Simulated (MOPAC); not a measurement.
**Si2H3Cl3 (SMILES Cl[SiH2][SiH](Cl)Cl): PM6-D3**

What is the vertical ionisation energy of Si2H3Cl3 at PM6-D3? 

Program for the calculation: MOPAC 23.2.5.

7 further runs of the same task are left out: 7 set aside as unsound or not needed.

**1. The molecule**

Si2H3Cl3: 8 atoms, total charge 0, spin state singlet. As SMILES, `Cl[SiH2][SiH](Cl)Cl`. The shape was relaxed beforehand at PM6-D3. This is one conformer, not always the lowest.

Bond lengths: Cl1–Si2 2.097 Å, Si2–Si3 2.078 Å, Si3–Cl4 2.060 Å, Si3–Cl5 2.098 Å, Si2–H6 1.498 Å, Si2–H7 1.486 Å, Si3–H8 1.479 Å. Some angles: Cl1–Si2–Si3 119.4°, Si2–Si3–Cl4 122.2°, Si2–Si3–Cl5 94.2°, Cl4–Si3–Cl5 115.3°, Cl1–Si2–H6 107.6°, Cl1–Si2–H7 107.8°, Si3–Si2–H6 97.1°, Si3–Si2–H7 113.8°, Si2–Si3–H8 110.9°, Cl4–Si3–H8 107.1°.

**2. The harmonic vibrations at PM6-D3**

Input file cl3h3si2.mop:

```
PM6-D3 FORCE THERMO(298,398,100) AUX(PRECISION=6) T=10M THREADS=1


Cl    -0.533465 +1     0.385870 +1     2.608250 +1
Si     0.050542 +1     0.706277 +1     0.619793 +1
Si     0.126914 +1    -0.903224 +1    -0.692849 +1
Cl    -1.446684 +1    -2.213534 +1    -0.915063 +1
Cl     0.549293 +1     0.284919 +1    -2.369114 +1
H      1.516764 +1     1.013720 +1     0.623298 +1
H     -0.718187 +1     1.867471 +1     0.101201 +1
H      1.339472 +1    -1.717224 +1    -0.458946 +1
```

Launch:

```sh
$ mopac cl3h3si2.mop
```

cl3h3si2.out (excerpt; [...] marks lines left out):

```text
MOPAC v23.2.5
PM6-D3 CALCULATION RESULTS
[...]
           Empirical Formula: H3 Cl3 Si2  =     8 atoms
      MOLECULAR POINT GROUP   :   C1
[...]
 DIPOLE           X         Y         Z       TOTAL
 POINT-CHG.     0.999    -0.733    -1.611     2.032
 HYBRID        -0.276     0.371     0.786     0.912
 SUM            0.723    -0.362    -0.825     1.155
          GRADIENT NORM =   0.05498
[...]
          ZERO POINT ENERGY      17.726 KCAL/MOL
[...]
 FREQUENCY            38.69         Si2 -- Si3         +19.2% (368.6%)     12.7%
[...]
 FREQUENCY            59.01         Cl1 -- Si2         +22.3% (523.9%)      0.1%
[...]
 FREQUENCY           845.01         Si2 -- H 6         +48.0% ( 57.2%)      1.3%
[...]
 FREQUENCY          2076.88         Si2 -- H 6         +72.0% ( 85.1%)     99.1%
[...]
 FREQUENCY          2109.49         Si2 -- H 7         +72.2% ( 85.2%)     99.4%
[...]
 FREQUENCY          2114.15         Si3 -- H 8         +98.2% ( 99.3%)    100.0%
[...]
   TEMP. (K)   PARTITION FUNCTION   H.O.F.    ENTHALPY  HEAT CAPACITY ENTROPY
                                   KCAL/MOL   CAL/MOLE    CAL/K/MOL  CAL/K/MOL
 298.00  VIB.     0.6877D+03                  3637.4858    21.0059    25.1894
         ROT.     0.7914D+06                   888.2803     2.9808    29.9702
         INT.     0.5443D+09                  4525.7661    23.9867    55.1596
         TRA.     0.2059D+28                  1480.4672     4.9680    41.2185
         TOT.                     -105.876    6006.2333    28.9548    96.3781
 298.00  VIB.     0.6877D+03                  3637.4858    21.0059    25.1894
         ROT.     0.7914D+06                   888.2803     2.9808    29.9702
[...]
           FORCE CONSTANT IN CARTESIAN COORDINATES (Millidynes/A)
    ATOM   CHEMICAL       X               Y               Z
   NUMBER   SYMBOL  FORCE CONSTANT  FORCE CONSTANT  FORCE CONSTANT
      1      Cl        1.988721        0.109563        0.116391
      2      Si        3.213675        3.250090        3.690238
      3      Si        2.307079        3.575730        3.492215
      4      Cl        0.199691        1.185127        1.032896
      5      Cl        1.610460        0.399290        0.153673
      6       H        0.446277        0.461527        2.060184
      7       H        0.471399        1.152737        1.390281
      8       H        0.220217        0.649362        2.180360
[...]
 * JOB ENDED NORMALLY *
[...]
```

Wall time 0.55 s (1 thread of Arm Neoverse V1, shared host).

**3. The doublet cation: a single-point energy at PM6-D3**

Input file input.mop:

```
PM6-D3 CHARGE=1 UHF DOUBLET DISP 1SCF AUX(PRECISION=6) T=10M THREADS=1
Cl3H3Si2

Cl -0.533465 1 0.385870 1 2.608250 1
Si 0.050542 1 0.706277 1 0.619793 1
Si 0.126914 1 -0.903224 1 -0.692849 1
Cl -1.446684 1 -2.213534 1 -0.915063 1
Cl 0.549293 1 0.284919 1 -2.369114 1
H 1.516764 1 1.013720 1 0.623298 1
H -0.718187 1 1.867471 1 0.101201 1
H 1.339472 1 -1.717224 1 -0.458946 1
```

Launch:

```sh
$ mopac input.mop
```

input.out (excerpt; [...] marks lines left out):

```text
MOPAC v23.2.5
PM6-D3 CALCULATION RESULTS
[...]
           Empirical Formula: H3 Cl3 Si2  =     8 atoms
      MOLECULAR POINT GROUP   :   C1
[...]
     SCF FIELD WAS ACHIEVED
[...]
                              SUM =        103.75021 KCAL/MOL = FINAL HEAT OF FORMATION
          TOTAL ENERGY            =       -944.64844 EV
          ELECTRONIC ENERGY       =      -2620.81758 EV
          CORE-CORE REPULSION     =       1676.16915 EV
          COSMO AREA              =        161.01 SQUARE ANGSTROMS
          COSMO VOLUME            =        162.36 CUBIC ANGSTROMS
          IONIZATION POTENTIAL    =         14.247144 EV
          ALPHA SOMO LUMO (EV)    =        -14.247 -6.404
          BETA  SOMO LUMO (EV)    =        -15.413 -8.931
          NO. OF ALPHA ELECTRONS  =         16
          NO. OF BETA  ELECTRONS  =         15
          MOLECULAR WEIGHT        =        165.5537         POINT GROUP:  C1
[...]
              NET ATOMIC CHARGES AND DIPOLE CONTRIBUTIONS
  ATOM NO.   TYPE          CHARGE      No. of ELECS.   s-Pop       p-Pop       d-Pop
    1         Cl          -0.154506        7.1545     1.99591     5.15626     0.00234
    2         Si           0.647862        3.3521     1.17627     1.58765     0.58821
    3         Si           0.724000        3.2760     1.15541     1.40773     0.71286
    4         Cl          -0.106106        7.1061     1.99530     5.10835     0.00246
    5         Cl          -0.124808        7.1248     1.99590     5.12605     0.00287
    6          H          -0.004744        1.0047     1.00474
    7          H          -0.008355        1.0084     1.00836
    8          H           0.026656        0.9733     0.97334
 DIPOLE           X         Y         Z       TOTAL
 POINT-CHG.     2.833     1.123     0.140     3.051
 HYBRID        -0.854    -0.268     0.065     0.898
 SUM            1.979     0.855     0.205     2.165
[...]
                    (S**2)  =    0.759429
[...]
 * JOB ENDED NORMALLY *
[...]
```

It took 0.06 s on 1 thread of Arm Neoverse V1, shared host.

**4. What came out**

At PM6-D3:

| quantity | value |
| --- | --- |
| run 2, PM6-D3: heat of formation | -105.9 kcal/mol |
| run 2, PM6-D3: lowest harmonic wavenumber | 39 cm⁻¹ |
| run 2, PM6-D3: highest harmonic wavenumber | 2114 cm⁻¹ |
| run 2, PM6-D3: zero-point energy | 74.2 kJ/mol |
| doublet cation: total energy | -34.71519 Eh |
| doublet cation: HOMO energy (over α and β) | -14.25 eV |
| doublet cation: LUMO energy (over α and β) | -8.93 eV |
| doublet cation: dispersion energy | -12.28 kJ/mol |
| doublet cation: heat of formation | 103.8 kcal/mol |
| doublet cation: ⟨S²⟩ | 0.759 |
| vertical ionisation energy (to the doublet cation) | 9.090 eV |

**Reading.** Removing an electron at fixed nuclei costs 9.09 eV (210 kcal/mol). All 18 modes (run 2, PM6-D3) are real, so the shape is a minimum at this level.
